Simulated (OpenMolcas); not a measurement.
**[VF6]4− ([VF6]4-): a chain of runs**

We compute a series of 11 runs (ROHF/ANO-RCC-MB, CASSCF(3,5)/ANO-RCC-VDZ, CASPT2(3,5)/ANO-RCC-VDZ, SC-NEVPT2(3,5)/ANO-RCC-VDZ, MC-PDFT[tBLYP](3,5)/ANO-RCC-VDZ) of F6V. 

Program for the calculation: OpenMolcas 26.06.

1 further run of the same task is left out (it didn't finish).

### 1 The molecule

The species is [VF6]4− (7 atoms), meant as a quartet with charge -4. SMILES: `[F][V-4]([F])([F])([F])([F])[F]`. The shape comes from GFN2-xTB, which is rough for such elements, and wasn't checked as a minimum.

Bond lengths: V1–F2 2.301 Å, V1–F3 2.302 Å, V1–F4 2.298 Å, V1–F5 2.300 Å, V1–F6 2.304 Å, V1–F7 2.302 Å. Some angles: F2–V1–F3 180.0°, F2–V1–F4 90.0°, F2–V1–F5 90.0°, F2–V1–F6 90.0°, F2–V1–F7 90.0°, F3–V1–F4 90.0°, F3–V1–F5 90.0°, F3–V1–F6 90.0°, F3–V1–F7 90.0°, F4–V1–F5 180.0°.

### 2 A single-point energy at ROHF/ANO-RCC-MB (DKH2) (run 1)

Contents of step1.inp:

```
&GATEWAY
Coord
7
angstrom
V        0.000540      -0.000480       0.000090
F       -0.021790      -0.012050       2.301220
F        0.021420       0.010940      -2.301580
F        2.298490       0.006550       0.021460
F       -2.299780      -0.006450      -0.021660
F       -0.006020       2.303780       0.011570
F        0.007150      -2.302280      -0.011100
Basis = ANO-RCC-MB
Group = NoSym
&SEWARD
&SCF
UHF
Charge = -4
Spin = 4
PrOrbitals = 1 1
&RASSCF
FileOrb = $Project.UnaOrb
Spin = 4
Nactel = 3 0 0
Inactive = 39
Ras2 = 3
OutOrbitals = Canonical
OrbListing = Nothing
```

On the command line:

```
$ export MOLCAS_MEM=1860
$ pymolcas step1.inp > step1.log
```

The log of the run:

```text
--- Start Module: gateway ---
[...]
--- Stop Module: gateway /rc=_RC_ALL_IS_WELL_ ---
[...]
      Basis functions           48
[...]
--- Start Module: scf ---
[...]
       Convergence after  13 Iterations
[...]
::    Total SCF energy                              -1544.5462331072
[...]
      Total spin, S                                     1.5018017060
[...]
--- Stop Module: scf /rc=_RC_ALL_IS_WELL_ ---
[...]
--- Start Module: rasscf ---
[...]
      Number of active orbitals                  3
[...]
      Spin quantum number                      1.5
[...]
      Active orbitals                            3
[...]
      Number of CSFs                             1
[...]
      Number of root(s) required                 1
[...]
      Convergence after  7 iterations
[...]
      printout of CI-coefficients larger than  0.05 for root  1
      energy=   -1544.545156
      conf/sym  111     Coeff  Weight
             1  uuu   1.00000 1.00000
      Natural orbitals and occupation numbers for root  1
      sym 1:   1.000000   1.000000   1.000000
      ************************************************************************************************************************
      *                                                    Final results                                                     *
[...]
::    RASSCF root number  1 Total energy:  -1544.54515626
[...]
      Total electronic charge=   81.000000
      Total            charge=   -4.000000
[...]
      Dipole Moment (debye):
      Origin of the operator (angstrom)=    0.0001   -0.0001    0.0000
                   X=  9.9105E-03               Y= -9.4815E-03               Z=  1.9126E-03           Total=  1.3848E-02
      Center of Charge (angstrom)
[...]
--- Stop Module: rasscf /rc=_RC_ALL_IS_WELL_ ---
[...]
```

It took 7.8 s on 1 thread of Arm Neoverse V2, shared host; peak memory 0.41 GiB.

### 3 The excited states at CASSCF(3,5)/ANO-RCC-VDZ (DKH2, RICD fitting, 10 states averaged) (run 2)

Contents of step2.inp:

```
>>> EXPORT MOLCAS_PRINT=2

&gateway
  coord
  7
  angstrom
  V        0.000540      -0.000480       0.000090
  F       -0.021790      -0.012050       2.301220
  F        0.021420       0.010940      -2.301580
  F        2.298490       0.006550       0.021460
  F       -2.299780      -0.006450      -0.021660
  F       -0.006020       2.303780       0.011570
  F        0.007150      -2.302280      -0.011100
  basis=ANO-RCC-MB
  group=NoSym

&seward

&rasscf
  fileorb=$CurrDir/step1.RasOrb
  alter=1
  1 43 45
  spin=4
  nactel=3 0 0
  inactive=39
  ras2=5
  ciroot=10 10 1
  orblisting=Nothing
>>> COPY $Project.RunFile RUNFIL1
>>> COPY $Project.RasOrb INPORB

&gateway
  coord
  7
  angstrom
  V        0.000540      -0.000480       0.000090
  F       -0.021790      -0.012050       2.301220
  F        0.021420       0.010940      -2.301580
  F        2.298490       0.006550       0.021460
  F       -2.299780      -0.006450      -0.021660
  F       -0.006020       2.303780       0.011570
  F        0.007150      -2.302280      -0.011100
  basis=ANO-RCC-VDZ
  group=NoSym
  ricd

&seward
>>> COPY $Project.RunFile RUNFIL2

&expbas

&rasscf
  fileorb=$Project.ExpOrb
  spin=4
  nactel=3 0 0
  inactive=39
  ras2=5
  ciroot=10 10 1
  orblisting=Nothing
```

On the command line:

```
$ export MOLCAS_MEM=1860
$ pymolcas step2.inp > step2.log
```

The log of the run:

```text
--- Start Module: gateway ---
[...]
--- Stop Module: gateway /rc=_RC_ALL_IS_WELL_ ---
[...]
      Basis functions           48
[...]
      Number of active orbitals                  5
[...]
      Spin quantum number                      1.5
[...]
      Active orbitals                            5
[...]
      Number of CSFs                            10
[...]
      Number of root(s) required                10
[...]
      Convergence after  9 iterations
[...]
      printout of CI-coefficients larger than  0.05 for root  1
      energy=   -1544.544866
      conf/sym  11111     Coeff  Weight
             1  uuu00  -0.70567 0.49797
             3  uu00u   0.70552 0.49776
             8  0uu0u  -0.05321 0.00283
[...]
      Natural orbitals and occupation numbers for root  1
      sym 1:   1.000000   1.000000   0.000000   0.000000   1.000000
      Natural orbitals and occupation numbers for root  2
      sym 1:   0.000006   0.999994   1.000000   0.000006   0.999994
      Natural orbitals and occupation numbers for root  3
      sym 1:   1.000000   0.000047   0.999953   0.000047   0.999953
[...]
::    RASSCF root number  1 Total energy:  -1544.54486609
::    RASSCF root number  2 Total energy:  -1544.50146825
[...]
      Basis functions           81
[...]
--- Start Module: expbas ---
[...]
      Convergence after 13 iterations
[...]
      Natural orbitals and occupation numbers for root  7
      sym 1:   0.373337   0.626663   0.626663   1.000000   0.373337
      Natural orbitals and occupation numbers for root  8
      sym 1:   0.624360   0.624360   1.000000   0.375640   0.375640
      Natural orbitals and occupation numbers for root  9
      sym 1:   0.374136   0.625864   0.374136   1.000000   0.625864
      Natural orbitals and occupation numbers for root 10
      sym 1:   0.626602   0.373398   1.000000   0.373398   0.626602
      ************************************************************************************************************************
      *                                                    Final results                                                     *
[...]
::    RASSCF root number  7 Total energy:  -1545.03452381
::    RASSCF root number  8 Total energy:  -1544.98075905
::    RASSCF root number  9 Total energy:  -1544.98069801
::    RASSCF root number 10 Total energy:  -1544.98060704
[...]
      Total electronic charge=   81.000000
      Total            charge=   -4.000000
[...]
      Dipole Moment (debye):
      Origin of the operator (angstrom)=    0.0001   -0.0001    0.0000
                   X=  1.0924E-02               Y= -9.9887E-03               Z=  1.9557E-03           Total=  1.4931E-02
      Center of Charge (angstrom)
[...]
```

Run time: 20 s. Hardware: 1 thread of Arm Neoverse V2, shared host; peak memory 0.41 GiB.

The roots found:

```csv
excited state,energy (eV)
1,0.696
2,0.698
3,0.700
4,1.212
5,1.212
6,1.213
7,2.676
8,2.678
9,2.681
```

Runs 3 to 5 aren't shown in full; the table further down has their settings and results.

### 4 The vertical excitations at MC-PDFT[tBLYP](3,5)/ANO-RCC-VDZ (DKH2, RICD fitting, 10 states averaged) (run 6)

Contents of step6.inp:

```
&GATEWAY
  Coord
  7
  angstrom
  V        0.000540      -0.000480       0.000090
  F       -0.021790      -0.012050       2.301220
  F        0.021420       0.010940      -2.301580
  F        2.298490       0.006550       0.021460
  F       -2.299780      -0.006450      -0.021660
  F       -0.006020       2.303780       0.011570
  F        0.007150      -2.302280      -0.011100
  Basis=ANO-RCC-VDZ
  Group=NoSym
  RICD

&SEWARD

&RASSCF
  FileOrb=$CurrDir/step2.RasOrb
  Spin=4
  Nactel=3 0 0
  Inactive=39
  Ras2=5
  CIRoot=10 10 1
  OrbListing=Nothing

&MCPDFT
  KSDFT=T:BLYP
```

On the command line:

```
$ export MOLCAS_MEM=1860
$ pymolcas step6.inp > step6.log
```

The log of the run:

```text
--- Start Module: gateway ---
[...]
--- Stop Module: gateway /rc=_RC_ALL_IS_WELL_ ---
[...]
      Basis functions           81
[...]
--- Start Module: rasscf ---
[...]
      Number of active orbitals                  5
[...]
      Spin quantum number                      1.5
[...]
      Active orbitals                            5
[...]
      Number of CSFs                            10
[...]
      Number of root(s) required                10
[...]
      Convergence after  4 iterations
[...]
      printout of CI-coefficients larger than  0.05 for root  1
      energy=   -1545.079115
      conf/sym  11111     Coeff  Weight
             1  uuu00   0.15012 0.02254
             2  uu0u0  -0.72932 0.53190
             3  uu00u   0.66685 0.44469
[...]
      Natural orbitals and occupation numbers for root  1
      sym 1:   1.000000   1.000000   0.000000   1.000000   0.000000
      Natural orbitals and occupation numbers for root  2
      sym 1:   1.000000   0.000007   0.000007   0.999993   0.999993
      Natural orbitals and occupation numbers for root  3
      sym 1:   0.999944   1.000000   0.999944   0.000056   0.000056
[...]
      Natural orbitals and occupation numbers for root  7
      sym 1:   0.373342   0.626658   1.000000   0.373342   0.626658
      Natural orbitals and occupation numbers for root  8
      sym 1:   0.624354   0.624354   1.000000   0.375646   0.375646
      Natural orbitals and occupation numbers for root  9
      sym 1:   0.374141   0.625859   0.374141   0.625859   1.000000
      Natural orbitals and occupation numbers for root 10
      sym 1:   0.626597   0.373403   1.000000   0.373403   0.626597
      ************************************************************************************************************************
      *                                                    Final results                                                     *
[...]
::    RASSCF root number  1 Total energy:  -1545.07911468
::    RASSCF root number  2 Total energy:  -1545.05353203
[...]
      Total electronic charge=   81.000000
      Total            charge=   -4.000000
[...]
      Dipole Moment (debye):
      Origin of the operator (angstrom)=    0.0001   -0.0001    0.0000
                   X=  1.0925E-02               Y= -9.9892E-03               Z=  1.9558E-03           Total=  1.4932E-02
      Center of Charge (angstrom)
[...]
--- Stop Module: rasscf /rc=_RC_ALL_IS_WELL_ ---
[...]
--- Start Module: mcpdft ---
[...]
::    MCPDFT root number  7 Total energy:  -1548.54620267
::    MCPDFT root number  8 Total energy:  -1548.54575635
::    MCPDFT root number  9 Total energy:  -1548.54566723
::    MCPDFT root number 10 Total energy:  -1548.54557155
[...]
```

Run time: 17 s. Hardware: 1 thread of Arm Neoverse V2, shared host; peak memory 0.16 GiB.

The roots found:

```csv
excited state,energy (eV)
1,0.762
2,0.765
3,0.766
4,1.592
5,1.593
6,1.595
7,1.607
8,1.609
9,1.612
```

Runs 7 to 10 aren't shown in full; the table further down has their settings and results.

### 5 The vertical excitations at CASPT2(3,5)/ANO-RCC-VDZ (DKH2, RICD fitting, ipea shift 0.25 Eh, pt2 variant SS, 10 states averaged) (run 11)

Contents of step11.input:

```
* F6V CASPT2
&gateway
coord
7
angstrom
V        0.000540      -0.000480       0.000090
F       -0.021790      -0.012050       2.301220
F        0.021420       0.010940      -2.301580
F        2.298490       0.006550       0.021460
F       -2.299780      -0.006450      -0.021660
F       -0.006020       2.303780       0.011570
F        0.007150      -2.302280      -0.011100
basis=ANO-RCC-VDZ
group=NoSym
ricd
&seward
&rasscf
fileorb=$CurrDir/step2.RasOrb
spin=4
nactel=3 0 0
inactive=39
ras2=5
ciroot=10 10 1
orblisting=Nothing
&caspt2
multistate=all
nomultistate
ipea=0.25
imaginary=0.2
properties
```

On the command line:

```
$ export MOLCAS_MEM=1860
$ pymolcas step11.input > step11.log
```

The log of the run:

```text
--- Start Module: gateway ---
[...]
--- Stop Module: gateway /rc=_RC_ALL_IS_WELL_ ---
[...]
      Basis functions           81
[...]
--- Start Module: rasscf ---
[...]
      Number of active orbitals                  5
[...]
      Spin quantum number                      1.5
[...]
      Active orbitals                            5
[...]
      Number of CSFs                            10
[...]
      Number of root(s) required                10
[...]
      Convergence after  4 iterations
[...]
      printout of CI-coefficients larger than  0.05 for root  1
      energy=   -1545.079115
      conf/sym  11111     Coeff  Weight
             1  uuu00   0.15012 0.02254
             2  uu0u0  -0.72932 0.53190
             3  uu00u   0.66685 0.44469
[...]
      Natural orbitals and occupation numbers for root  1
      sym 1:   1.000000   1.000000   0.000000   1.000000   0.000000
      Natural orbitals and occupation numbers for root  2
      sym 1:   1.000000   0.000007   0.000007   0.999993   0.999993
      Natural orbitals and occupation numbers for root  3
      sym 1:   0.999944   1.000000   0.999944   0.000056   0.000056
[...]
      Natural orbitals and occupation numbers for root  7
      sym 1:   0.373342   0.626658   1.000000   0.373342   0.626658
      Natural orbitals and occupation numbers for root  8
      sym 1:   0.624354   0.624354   1.000000   0.375646   0.375646
      Natural orbitals and occupation numbers for root  9
      sym 1:   0.374141   0.625859   0.374141   0.625859   1.000000
      Natural orbitals and occupation numbers for root 10
      sym 1:   0.626597   0.373403   1.000000   0.373403   0.626597
      ************************************************************************************************************************
      *                                                    Final results                                                     *
[...]
::    RASSCF root number  1 Total energy:  -1545.07911468
::    RASSCF root number  2 Total energy:  -1545.05353203
[...]
--- Stop Module: rasscf /rc=_RC_ALL_IS_WELL_ ---
[...]
--- Start Module: caspt2 ---
[...]
      Total electronic charge=   81.000000
      Total            charge=   -4.000000
[...]
      Dipole Moment (debye):
      Origin of the operator (angstrom)=    0.0001   -0.0001    0.0000
                   X=  1.0939E-02               Y= -1.0142E-02               Z=  1.9922E-03           Total=  1.5049E-02
      Center of Charge (angstrom)
[...]
::    CASPT2 Root  7     Total energy:  -1545.99543889
::    CASPT2 Root  8     Total energy:  -1545.95034924
::    CASPT2 Root  9     Total energy:  -1545.95028060
::    CASPT2 Root 10     Total energy:  -1545.95019485
[...]
```

Wall time 22 s (1 thread of Arm Neoverse V2, shared host); peak memory 0.16 GiB.

The roots found:

```csv
excited state,energy (eV)
1,0.800
2,0.802
3,0.804
4,1.292
5,1.293
6,1.294
7,2.521
8,2.523
9,2.525
```

### 6 Overview of the runs

```csv
run,level,integral approximation,task,partner,energy (Eh),wall time
1,ROHF/ANO-RCC-MB (DKH2),none,energy,base,-1544.545156,7.8 s
2,"CASSCF(3,5)/ANO-RCC-VDZ (DKH2, RICD fitting, 10 states averaged)",RICD,excited,base,-1545.079115,20 s
3,"CASSCF(3,5)/ANO-RCC-VDZ (DKH2, RICD fitting, multiplet size 4, 10 states averaged, second multiplicity 2, second roots 10)",RICD,magnetism,base,-1545.079115,16 s
4,"CASPT2(3,5)/ANO-RCC-VDZ (DKH2, RICD fitting, ipea shift 0.25 Eh, multiplet size 4, pt2 variant MS, 10 states averaged)",RICD,magnetism,base,-1546.042999,39 s
5,"SC-NEVPT2(3,5)/ANO-RCC-VDZ (DKH2, RICD fitting, pt2 variant QD-SC-NEVPT2, 10 states averaged)",RICD,excited,base,-1546.028257,15 s
6,"MC-PDFT[tBLYP](3,5)/ANO-RCC-VDZ (DKH2, RICD fitting, 10 states averaged)",RICD,excited,base,-1548.604815,17 s
7,"CASPT2(3,5)/ANO-RCC-VDZ (DKH2, RICD fitting, ipea shift 0.25 Eh, pt2 variant SS)",RICD,energy,other spin,-1545.974007,8.4 s
8,"SC-NEVPT2(3,5)/ANO-RCC-VDZ (DKH2, RICD fitting, pt2 variant SC-NEVPT2)",RICD,energy,other spin,-1545.958030,7.8 s
9,"CASPT2(3,5)/ANO-RCC-VDZ (DKH2, RICD fitting, ipea shift 0.25 Eh, pt2 variant SS)",RICD,energy,base,-1546.039878,18 s
10,"SC-NEVPT2(3,5)/ANO-RCC-VDZ (DKH2, RICD fitting, pt2 variant SC-NEVPT2)",RICD,energy,base,-1546.024792,17 s
11,"CASPT2(3,5)/ANO-RCC-VDZ (DKH2, RICD fitting, ipea shift 0.25 Eh, pt2 variant SS, 10 states averaged)",RICD,excited,base,-1546.042999,22 s
```

### 7 What came out

```
                                                                          quantity           value
                 run 11, CASPT2(3,5)/ANO-RCC-VDZ: energy of the lowest of 10 roots  -1546.04300 Eh
run 11, CASPT2(3,5)/ANO-RCC-VDZ: lowest excitation energy within this active space         0.80 eV
         vertical energy of the doublet above the quartet, CASPT2(3,5)/ANO-RCC-VDZ        1.792 eV
      vertical energy of the doublet above the quartet, SC-NEVPT2(3,5)/ANO-RCC-VDZ        1.817 eV
```

In words: At CASPT2(3,5)/ANO-RCC-VDZ: at this shape the doublet lies 1.79 eV (173 kJ/mol) above the quartet. At SC-NEVPT2(3,5)/ANO-RCC-VDZ: at this shape the doublet lies 1.82 eV (175 kJ/mol) above the quartet. In run 1 the basis is minimal, so the values are rough. All runs together took 3.1 min, the longest 39 s.

A small anion of this charge may not be bound in the gas phase; the finite basis can hold electrons that would leave.
